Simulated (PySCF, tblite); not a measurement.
**H9KN6O2Si3Sn, a fragment of a glass network (cage of 4): infrared bands, interaction energy, NMR shifts and electronic excitations**

Wanted: the infrared bands, interaction energy, NMR shifts and electronic excitations for `[O-][Si]12N[SiH]3N[SiH](N1)[NH][Sn]([OH])([NH]3)[NH]2` with `[K+]`. It is drawn as: Si Si Sn Si, H ends, N bridges.

Programs: tblite 0.8.0 and PySCF 2.14.0. All values are calculated, for the isolated system unless a continuum is named. Atoms count from 0, parts from 1.

### 1 The system as given

22 atoms, charge 0, multiplicity 1; geometry: rigid parts in contact. Parts: 1 = atoms 0–20, `[O-][Si]12N[SiH]3N[SiH](N1)[NH][Sn]([OH])([NH]3)[NH]2`, charge -1; 2 = atom 21, `[K+]`, charge 1.

### 2 Bringing the parts together with GFN2-xTB

What the job is given:

```
{"job": {"kind": "dock", "xc": "GFN2-xTB", "basis": "xTB"}, "charge": 0, "multiplicity": 1, "parts": [{"atoms": "0-20", "charge": -1, "multiplicity": 1}, {"atoms": "21-21", "charge": 1, "multiplicity": 1}]}
O     -2.457366     0.842616     2.662646
Sn    -1.174943     0.365600     1.186839
N     -1.381025    -1.525266     0.497257
Si    -0.076705    -1.776866    -0.657656
N     -0.388534    -0.743906    -2.016113
Si    -0.196482     0.938483    -1.631167
N      1.328972     1.222225    -0.932595
Si     1.898794     0.270816     0.451704
O      3.363940     0.429526     0.868520
N      1.421930    -1.408003     0.061879
N      0.695637     0.780169     1.686104
N     -1.492718     1.378424    -0.525888
H     -2.096075     1.523099     3.225073
H     -1.400496    -2.221964     1.230626
H     -0.168890    -3.179390    -1.094625
H     -1.227910    -0.964207    -2.525152
H     -0.408166     1.727460    -2.854107
H      2.085787     1.430078    -1.556445
H      2.218039    -1.910647    -0.284928
H      0.997010     0.442391     2.590087
H     -1.540802     2.379361    -0.382058
K      5.860521    -0.674163     0.327846
```

Method: GFN2-xTB search for minima from random contacts, gas phase.

On the command line:

```bash
$ OMP_NUM_THREADS=1 python cluster_run.py task.json out
```

One launch serves the whole session: the jobs run in the order shown.

What it wrote:

```text
step      E/eV     max force
  0   -1034.14550    2.096
  1   -1034.21479    0.930
  2   -1034.23811    0.649
  3   -1034.27184    0.656
  4   -1034.30661    0.759
  5   -1034.39012    1.308
  6   -1034.46144    1.402
  7   -1034.52049    0.871
  8   -1034.57001    0.669
  9   -1034.59075    0.624
 10   -1034.61444    0.398
 11   -1034.62610    0.237
 12   -1034.63173    0.223
 13   -1034.63648    0.240
 14   -1034.64239    0.252
 15   -1034.64796    0.244
 16   -1034.65194    0.141
 17   -1034.65406    0.131
 18   -1034.65534    0.087
 19   -1034.65649    0.078
 20   -1034.65757    0.085
 21   -1034.65865    0.095
 22   -1034.65970    0.071
 23   -1034.66062    0.086
 24   -1034.66129    0.072
 25   -1034.66175    0.054
 26   -1034.66213    0.050
 27   -1034.66258    0.068
 28   -1034.66311    0.088
 29   -1034.66366    0.078
 30   -1034.66411    0.046
 31   -1034.66448    0.054
 32   -1034.66489    0.056
 33   -1034.66544    0.088
 34   -1034.66623    0.102
 35   -1034.66717    0.091
 36   -1034.66808    0.075
 37   -1034.66886    0.054
 38   -1034.66961    0.066
 39   -1034.67059    0.079
 40   -1034.67188    0.083
 41   -1034.67317    0.097
 42   -1034.67420    0.080
 43   -1034.67511    0.129
 44   -1034.67623    0.146
 45   -1034.67809    0.115
 46   -1034.68483    0.161
 47   -1034.68807    0.176
 48   -1034.69289    0.248
 49   -1034.69660    0.210
 50   -1034.70002    0.315
 51   -1034.70743    0.227
 52   -1034.71738    0.284
 53   -1034.72327    0.270
 54   -1034.72981    0.255
 55   -1034.73622    0.185
 56   -1034.74484    0.193
 57   -1034.75263    0.280
 58   -1034.75789    0.211
 59   -1034.76263    0.149
 60   -1034.76653    0.139
 61   -1034.77144    0.149
 62   -1034.77490    0.118
 63   -1034.77824    0.132
 64   -1034.78014    0.127
 65   -1034.78221    0.118
 66   -1034.78483    0.106
 67   -1034.78831    0.145
 68   -1034.79150    0.184
 69   -1034.79437    0.189
 70   -1034.79751    0.163
 71   -1034.80174    0.144
 72   -1034.80616    0.161
 73   -1034.80937    0.100
 74   -1034.81130    0.101
 75   -1034.81283    0.137
 76   -1034.81458    0.161
 77   -1034.81693    0.139
 78   -1034.81990    0.098
 79   -1034.82137    0.096
 80   -1034.82353    0.117
 81   -1034.82596    0.141
 82   -1034.82818    0.110
 83   -1034.82983    0.101
 84   -1034.83104    0.080
 85   -1034.83234    0.113
 86   -1034.83387    0.120
 87   -1034.83534    0.089
 88   -1034.83637    0.065
 89   -1034.83707    0.048
 90   -1034.83778    0.059
 91   -1034.83852    0.065
 92   -1034.83930    0.089
 93   -1034.84010    0.067
 94   -1034.84094    0.069
 95   -1034.84167    0.078
 96   -1034.84226    0.074
 97   -1034.84275    0.049
 98   -1034.84330    0.051
 99   -1034.84391    0.053
100   -1034.84447    0.058
101   -1034.84486    0.039
102   -1034.84514    0.032
103   -1034.84541    0.034
104   -1034.84572    0.047
105   -1034.84602    0.043
106   -1034.84626    0.027
107   -1034.84644    0.029
108   -1034.84660    0.028
109   -1034.84676    0.034
110   -1034.84693    0.026
111   -1034.84709    0.023
112   -1034.84723    0.025
113   -1034.84738    0.028
114   -1034.84755    0.031
115   -1034.84772    0.026
116   -1034.84786    0.026
117   -1034.84798    0.034
118   -1034.84810    0.034
119   -1034.84825    0.041
120   -1034.84848    0.039
121   -1034.84874    0.040
122   -1034.84915    0.068
123   -1034.84978    0.103
124   -1034.85093    0.163
125   -1034.84426    0.787
126   -1034.85359    0.140
127   -1034.85577    0.130
128   -1034.83630    1.359
129   -1034.86239    0.155
130   -1034.86806    0.220
131   -1034.82167    1.373
132   -1034.86630    0.737
133   -1034.87446    1.466
134   -1034.89396    0.530
135   -1034.88174    1.688
136   -1034.93262    0.568
137   -1034.96261    0.600
138   -1034.98919    1.075
139   -1035.00420    0.784
140   -1035.01730    0.274
141   -1035.02460    0.315
142   -1035.03864    0.473
143   -1035.04780    0.353
144   -1035.05371    0.177
145   -1035.05692    0.131
146   -1035.05994    0.131
147   -1035.06369    0.169
148   -1035.06778    0.169
149   -1035.07102    0.120
150   -1035.07301    0.119
151   -1035.07436    0.184
152   -1035.07567    0.078
153   -1035.07730    0.102
154   -1035.07906    0.094
155   -1035.08024    0.124
156   -1035.08158    0.106
157   -1035.08277    0.063
158   -1035.08369    0.056
159   -1035.08447    0.063
160   -1035.08557    0.080
161   -1035.08657    0.079
162   -1035.08728    0.076
163   -1035.08776    0.057
164   -1035.08820    0.073
165   -1035.08875    0.076
166   -1035.08938    0.074
167   -1035.09022    0.063
168   -1035.09114    0.058
169   -1035.09177    0.067
170   -1035.09278    0.071
171   -1035.09366    0.109
172   -1035.09459    0.060
173   -1035.09524    0.219
174   -1035.09634    0.067
175   -1035.09742    0.048
176   -1035.09818    0.060
177   -1035.09864    0.051
178   -1035.09908    0.060
179   -1035.09952    0.056
180   -1035.09992    0.058
181   -1035.10043    0.043
182   -1035.10084    0.043
183   -1035.10108    0.046
184   -1035.10143    0.050
185   -1035.10171    0.047
186   -1035.10200    0.041
187   -1035.10227    0.051
188   -1035.10260    0.069
189   -1035.10300    0.075
190   -1035.10342    0.062
191   -1035.10374    0.080
192   -1035.10414    0.051
193   -1035.10447    0.051
194   -1035.10486    0.042
195   -1035.10511    0.039
196   -1035.10535    0.026
197   -1035.10550    0.032
198   -1035.10566    0.030
199   -1035.10580    0.035
200   -1035.10593    0.040
201   -1035.10593    0.040
202   -1035.10666    0.120
203   -1035.10671    0.043
204   -1035.10681    0.011

distinct minima (kcal/mol above the lowest): 0.00 1.44
binding energy -131.661 kcal/mol
```

The steps of the relaxation: (the energy doesn't fall at every step)

| step | energy from step 0 (eV) | largest force (eV/Å) |
| --- | --- | --- |
| 0 | 0.0000 | 2.0954 |
| 8 | -0.4245 | 0.6685 |
| 16 | -0.5064 | 0.1407 |
| 24 | -0.5158 | 0.0727 |
| 32 | -0.5194 | 0.0563 |
| 40 | -0.5264 | 0.0830 |
| 48 | -0.5474 | 0.2477 |
| 56 | -0.5993 | 0.1926 |
| 64 | -0.6346 | 0.1269 |
| 72 | -0.6607 | 0.1608 |
| 80 | -0.6780 | 0.1173 |
| 88 | -0.6909 | 0.0645 |
| 96 | -0.6968 | 0.0737 |
| 104 | -0.7002 | 0.0470 |
| 112 | -0.7017 | 0.0244 |
| 120 | -0.7030 | 0.0387 |
| 128 | -0.6908 | 1.3591 |
| 136 | -0.7871 | 0.5687 |
| 144 | -0.9082 | 0.1771 |
| 152 | -0.9302 | 0.0782 |
| 160 | -0.9401 | 0.0801 |
| 168 | -0.9456 | 0.0579 |
| 176 | -0.9527 | 0.0602 |
| 184 | -0.9559 | 0.0498 |
| 192 | -0.9586 | 0.0505 |
| 200 | -0.9604 | 0.0400 |
| 204 | -0.9613 | 0.0106 |

Distances of close pairs at the start and the end, largest changes first:

```
   bond  before (Å)  after (Å)  change (Å)
N10–K21       5.535      3.101      -2.434
Si7–K21       4.075      2.974      -1.101
 O8–K21       2.783      2.173      -0.609
 O0–Sn1       2.013      1.959      -0.053
Sn1–Si5       3.038      3.075      +0.037
 N6–Si7       1.774      1.746      -0.028
 Sn1–N2       2.023      1.998      -0.025
Sn1–Si3       3.033      3.054      +0.021
```

The start already departs from the parts as drawn, at O8–K21.

Contacts between the parts in the structure taken on (a selection, picked against the atoms' radii; other short pairs can be missing):

```
    atoms  distance (Å)  kind (by distance and angle)  angle (°)
 O8···K21          2.17              bonding distance          –
K21···N10          3.10                  coordination          –
 K21···N9          3.35                  coordination          –
```

Minima and a leading contact of each: 0.00 kcal/mol, O8···K21 2.17 Å (bond); 1.44 kcal/mol, O8···K21 2.16 Å (bond).

### 3 Infrared spectrum: GFN2-xTB

What the job is given:

```
{"job": {"kind": "ir", "xc": "GFN2-xTB", "basis": "xTB"}, "charge": 0, "multiplicity": 1, "parts": [{"atoms": "0-20", "charge": -1, "multiplicity": 1}, {"atoms": "21-21", "charge": 1, "multiplicity": 1}]}
O     -1.894955     0.811972     2.911369
Sn    -0.804661     0.368984     1.345255
N     -1.118090    -1.481473     0.659331
Si    -0.077802    -1.761486    -0.718781
N     -0.493120    -0.634380    -1.963698
Si    -0.231785     1.039011    -1.600512
N      1.396393     1.247171    -1.080737
Si     2.049119     0.167041     0.125294
O      3.566163     0.207144     0.448967
N      1.559814    -1.495241    -0.253165
N      1.160347     0.500668     1.652346
N     -1.295635     1.456641    -0.273792
H     -2.835866     0.765717     2.751728
H     -1.078352    -2.210876     1.358569
H     -0.279282    -3.134845    -1.171729
H     -1.331885    -0.839532    -2.476374
H     -0.540236     1.884930    -2.744629
H      2.066820     1.480870    -1.788718
H      2.216132    -1.878968    -0.912785
H      1.420320     1.429821     1.963466
H     -1.381294     2.451621    -0.112032
K      3.788346    -1.048984     2.208544
```

With the program's defaults for keys left out, this is: GFN2-xTB harmonic vibrations, gas phase.

What it wrote:

```text
mode    cm-1     km/mol
  1      39.6      7.65
  2      61.2     13.81
  3     102.4      1.24
  4     107.8      1.77
  5     148.3     12.21
  6     152.9      0.43
  7     163.5     24.03
  8     166.0      9.80
  9     172.6      1.99
 10     185.0     43.68
 11     208.5     52.74
 12     218.0     15.71
 13     241.9     17.31
 14     258.5     30.29
 15     265.7     22.31
 16     302.3     55.26
 17     310.9      1.76
 18     323.2     26.59
 19     340.3     33.52
 20     372.2     45.01
 21     426.7     55.25
 22     449.7     74.09
 23     467.6    110.17
 24     470.9     38.86
 25     477.8    151.84
 26     519.3      3.22
 27     529.0     32.60
 28     555.2    159.68
 29     558.5     42.37
 30     580.9     60.97
 31     599.5    220.26
 32     630.5     42.15
 33     648.5     48.52
 34     656.5     57.30
 35     670.4    155.77
 36     709.8     88.47
 37     742.7     84.37
 38     770.7    230.48
 39     776.4    121.46
 40     795.5    177.41
 41     849.6    506.81
 42     902.9     93.03
 43     922.3    137.16
 44     939.2    301.80
 45    1003.1     37.80
 46    1015.0     35.04
 47    1033.1    261.18
 48    1105.3      2.58
 49    1130.0    187.77
 50    1133.0    174.78
 51    1198.7    529.19
 52    2262.9    490.66
 53    2303.0    502.41
 54    3366.8      6.89
 55    3392.8      3.77
 56    3396.7      3.93
 57    3475.7     11.59
 58    3507.0      0.49
 59    3533.2      1.57
 60    3659.7     36.86
```

The strongest bands and the atoms that carry them:

```
cm⁻¹  km/mol                                  atoms
 850   506.8  Si3 22 %, Si5 21 %, N2 16 %, N11 13 %
 939   301.8   N6 27 %, H17 19 %, N9 15 %, Si5 15 %
1033   261.2                     H20 45 %, H13 32 %
1199   529.2                      O8 44 %, Si7 36 %
2263   490.7                               H14 97 %
2303   502.4                               H16 97 %
```

Strongest bands of the parts alone (cm⁻¹, km/mol): part 1: 840 (645), 2146 (780), 2161 (598). Tight-binding stretches of bonds to Ge, As and heavier atoms can be hundreds of cm⁻¹ off.

On forming the cluster at 298.15 K and 1 atm (harmonic, kcal/mol): zero-point energy +0.94, all enthalpy terms beyond the electronic energy +0.63, −TΔS +8.29.

### 4 Counterpoise and decomposition: PBE0-D3(BJ)/def2-SVP

The job, as its differences from that of step 3:

```diff
@@ -1,2 +1,2 @@
-{"job": {"kind": "ir", "xc": "GFN2-xTB", "basis": "xTB"}, "charge": 0, "multiplicity": 1, "parts": [{"atoms": "0-20", "charge": -1, "multiplicity": 1}, {"atoms": "21-21", "charge": 1, "multiplicity": 1}]}
+{"job": {"kind": "inter", "xc": "PBE0", "basis": "def2-SVP", "disp": "d3bj", "pairs": false}, "charge": 0, "multiplicity": 1, "parts": [{"atoms": "0-20", "charge": -1, "multiplicity": 1}, {"atoms": "21-21", "charge": 1, "multiplicity": 1}]}
 O     -1.894955     0.811972     2.911369
```

Level: PBE0-D3(BJ)/def2-SVP interaction energy, counterpoise and uncorrected, gas phase.

What it wrote:

```text
part 1, own basis, geometry of the cluster
coarse grid: 90592 points
cycle   1  E = -1562.2165123115  dE = -1.785e+01  |g| = 3.509e+00  |ddm| = 1.058e+01
cycle   2  E = -1451.0226234085  dE =  1.112e+02  |g| = 1.411e+01  |ddm| = 5.383e+01
cycle   3  E = -1565.4257542545  dE = -1.144e+02  |g| = 1.531e+00  |ddm| = 5.318e+01
cycle   4  E = -1565.4416755474  dE = -1.592e-02  |g| = 1.578e+00  |ddm| = 3.313e+00
cycle   5  E = -1565.9587120868  dE = -5.170e-01  |g| = 1.514e-01  |ddm| = 1.479e+00
cycle   6  E = -1565.9617308059  dE = -3.019e-03  |g| = 1.114e-01  |ddm| = 2.852e-01
cycle   7  E = -1565.9642920759  dE = -2.561e-03  |g| = 3.635e-02  |ddm| = 1.397e-01
cycle   8  E = -1565.9645763926  dE = -2.843e-04  |g| = 1.092e-02  |ddm| = 4.892e-02
cycle   9  E = -1565.9646037835  dE = -2.739e-05  |g| = 3.132e-03  |ddm| = 1.450e-02
cycle  10  E = -1565.9646056376  dE = -1.854e-06  |g| = 1.527e-03  |ddm| = 4.821e-03
final grid: 186544 points
cycle  11  E = -1565.9647053921  dE =  3.856e-07  |g| = 2.223e-03  |ddm| = 5.215e-03
cycle  12  E = -1565.9647038769  dE =  1.515e-06  |g| = 3.488e-03  |ddm| = 5.189e-03
cycle  13  E = -1565.9647064224  dE = -2.546e-06  |g| = 3.375e-04  |ddm| = 3.217e-03
cycle  14  E = -1565.9647064473  dE = -2.488e-08  |g| = 5.487e-05  |ddm| = 3.642e-04
cycle  15  E = -1565.9647064479  dE = -6.444e-10  |g| = 9.764e-06  |ddm| = 6.616e-05
converged SCF energy = -1565.9647064479

part 2, own basis, geometry of the cluster
coarse grid: 2416 points
cycle   1  E = -599.5089256256  dE =  1.125e-01  |g| = 2.316e-02  |ddm| = 1.105e+00
cycle   2  E = -599.5092111693  dE = -2.855e-04  |g| = 1.002e-03  |ddm| = 4.634e-02
cycle   3  E = -599.5092114909  dE = -3.216e-07  |g| = 2.531e-05  |ddm| = 2.293e-03
final grid: 12680 points
cycle   4  E = -599.5015300977  dE = -1.572e-07  |g| = 2.006e-05  |ddm| = 1.287e-03
cycle   5  E = -599.5015300979  dE = -1.430e-10  |g| = 6.050e-07  |ddm| = 4.184e-05
converged SCF energy = -599.5015300979

part 1, own basis, relaxed alone
coarse grid: 90592 points
cycle   1  E = -1562.2729891360  dE = -1.793e+01  |g| = 3.497e+00  |ddm| = 1.046e+01
cycle   2  E = -1456.3184472290  dE =  1.060e+02  |g| = 1.405e+01  |ddm| = 4.657e+01
cycle   3  E = -1565.5023014869  dE = -1.092e+02  |g| = 1.449e+00  |ddm| = 4.577e+01
cycle   4  E = -1565.5216684591  dE = -1.937e-02  |g| = 1.484e+00  |ddm| = 2.961e+00
cycle   5  E = -1565.9708869541  dE = -4.492e-01  |g| = 1.395e-01  |ddm| = 1.324e+00
cycle   6  E = -1565.9741981039  dE = -3.311e-03  |g| = 8.813e-02  |ddm| = 2.538e-01
cycle   7  E = -1565.9757796824  dE = -1.582e-03  |g| = 2.955e-02  |ddm| = 1.089e-01
cycle   8  E = -1565.9759608913  dE = -1.812e-04  |g| = 1.038e-02  |ddm| = 3.795e-02
cycle   9  E = -1565.9759853884  dE = -2.450e-05  |g| = 3.448e-03  |ddm| = 1.387e-02
cycle  10  E = -1565.9759876777  dE = -2.289e-06  |g| = 1.553e-03  |ddm| = 4.996e-03
final grid: 186544 points
cycle  11  E = -1565.9760186596  dE =  6.588e-07  |g| = 2.455e-03  |ddm| = 4.878e-03
cycle  12  E = -1565.9760159408  dE =  2.719e-06  |g| = 4.343e-03  |ddm| = 6.383e-03
cycle  13  E = -1565.9760199187  dE = -3.978e-06  |g| = 3.964e-04  |ddm| = 4.140e-03
cycle  14  E = -1565.9760199536  dE = -3.491e-08  |g| = 4.887e-05  |ddm| = 4.048e-04
cycle  15  E = -1565.9760199541  dE = -5.139e-10  |g| = 9.352e-06  |ddm| = 5.504e-05
converged SCF energy = -1565.9760199541

part 2, own basis, relaxed alone: E = -599.5015300979 (as before)

cluster
final grid: 199216 points
cycle   1  E = -2165.6654656107  dE = -4.547e-02  |g| = 1.586e-01  |ddm| = 1.221e+00
cycle   2  E = -2165.6578254265  dE =  7.640e-03  |g| = 2.470e-01  |ddm| = 5.325e-01
cycle   3  E = -2165.6723062740  dE = -1.448e-02  |g| = 3.346e-02  |ddm| = 2.904e-01
cycle   4  E = -2165.6725360188  dE = -2.297e-04  |g| = 7.843e-03  |ddm| = 3.912e-02
cycle   5  E = -2165.6725483683  dE = -1.235e-05  |g| = 3.126e-03  |ddm| = 1.042e-02
cycle   6  E = -2165.6725504514  dE = -2.083e-06  |g| = 7.374e-04  |ddm| = 3.469e-03
cycle   7  E = -2165.6725505745  dE = -1.231e-07  |g| = 2.211e-04  |ddm| = 1.063e-03
cycle   8  E = -2165.6725505838  dE = -9.238e-09  |g| = 1.045e-04  |ddm| = 2.908e-04
cycle   9  E = -2165.6725505861  dE = -2.302e-09  |g| = 1.442e-05  |ddm| = 1.079e-04
cycle  10  E = -2165.6725505861  dE = -3.638e-11  |g| = 8.342e-06  |ddm| = 2.688e-05
converged SCF energy = -2165.6725505861

part 1 in the basis of the cluster
final grid: 199216 points
cycle   1  E = -1565.9770167479  dE = -1.229e-02  |g| = 3.985e-02  |ddm| = 8.180e-01
cycle   2  E = -1565.9765932086  dE =  4.235e-04  |g| = 6.619e-02  |ddm| = 1.399e-01
cycle   3  E = -1565.9774871279  dE = -8.939e-04  |g| = 9.008e-03  |ddm| = 8.042e-02
cycle   4  E = -1565.9775016626  dE = -1.453e-05  |g| = 4.079e-03  |ddm| = 1.425e-02
cycle   5  E = -1565.9775056442  dE = -3.982e-06  |g| = 1.093e-03  |ddm| = 5.692e-03
cycle   6  E = -1565.9775058943  dE = -2.501e-07  |g| = 2.861e-04  |ddm| = 1.378e-03
cycle   7  E = -1565.9775059109  dE = -1.664e-08  |g| = 9.710e-05  |ddm| = 3.524e-04
cycle   8  E = -1565.9775059130  dE = -2.088e-09  |g| = 2.812e-05  |ddm| = 1.198e-04
cycle   9  E = -1565.9775059132  dE = -1.592e-10  |g| = 1.141e-05  |ddm| = 3.798e-05
converged SCF energy = -1565.9775059132

part 2 in the basis of the cluster
final grid: 199216 points
cycle   1  E = -599.5024103262  dE = -8.803e-04  |g| = 1.339e-03  |ddm| = 1.358e-01
cycle   2  E = -599.5024108945  dE = -5.682e-07  |g| = 2.348e-04  |ddm| = 2.768e-03
cycle   3  E = -599.5024109096  dE = -1.517e-08  |g| = 4.475e-05  |ddm| = 5.186e-04
cycle   4  E = -599.5024109102  dE = -5.897e-10  |g| = 2.243e-06  |ddm| = 6.382e-05
converged SCF energy = -599.5024109102

Interaction energy (kcal/mol)
  counterpoise     -123.352
  uncorrected      -131.927
  dispersion part    -2.473
  deformation         7.033
  binding          -116.319

Decomposition of the uncorrected value (kcal/mol)
  electrostatic    -144.488
  Pauli              48.014
  orbital           -32.979
  dispersion         -2.473

Charge of each part in the cluster: -0.946 0.946
```

It took 2.2 min on 1 thread of Intel Xeon 6975P-C, shared host; peak memory 1.2 GiB.

Contacts at this geometry (a selection, picked against the atoms' radii; other short pairs can be missing):

```csv
atoms,distance (Å),kind (by distance and angle),angle (°)
O8···K21,2.17,bonding distance,–
K21···N10,3.10,coordination,–
K21···N9,3.35,coordination,–
```

The decomposition goes in steps from the parts' own densities: electrostatics between them unchanged, then the rise on making their orbitals orthogonal (called Pauli here; it holds the exchange-correlation between the parts too, so it can be small or negative at long range), then orbital relaxation, then the dispersion term. Charges of the parts share the cluster's density out in proportion to the parts' own densities.

The SCF energies in the log hold no dispersion term; the tabulated energies do.

The parts:

```csv
part,SMILES,deformation (kcal/mol),HOMO alone (eV),charge in the cluster (e)
1,[O-][Si]12N[SiH]3N[SiH](N1)[NH][Sn]([OH])([NH]3)[NH]2,7.03,-1.92,-0.946
2,[K+],0.00,-27.21,0.946
```

[end of part 1 of 3]
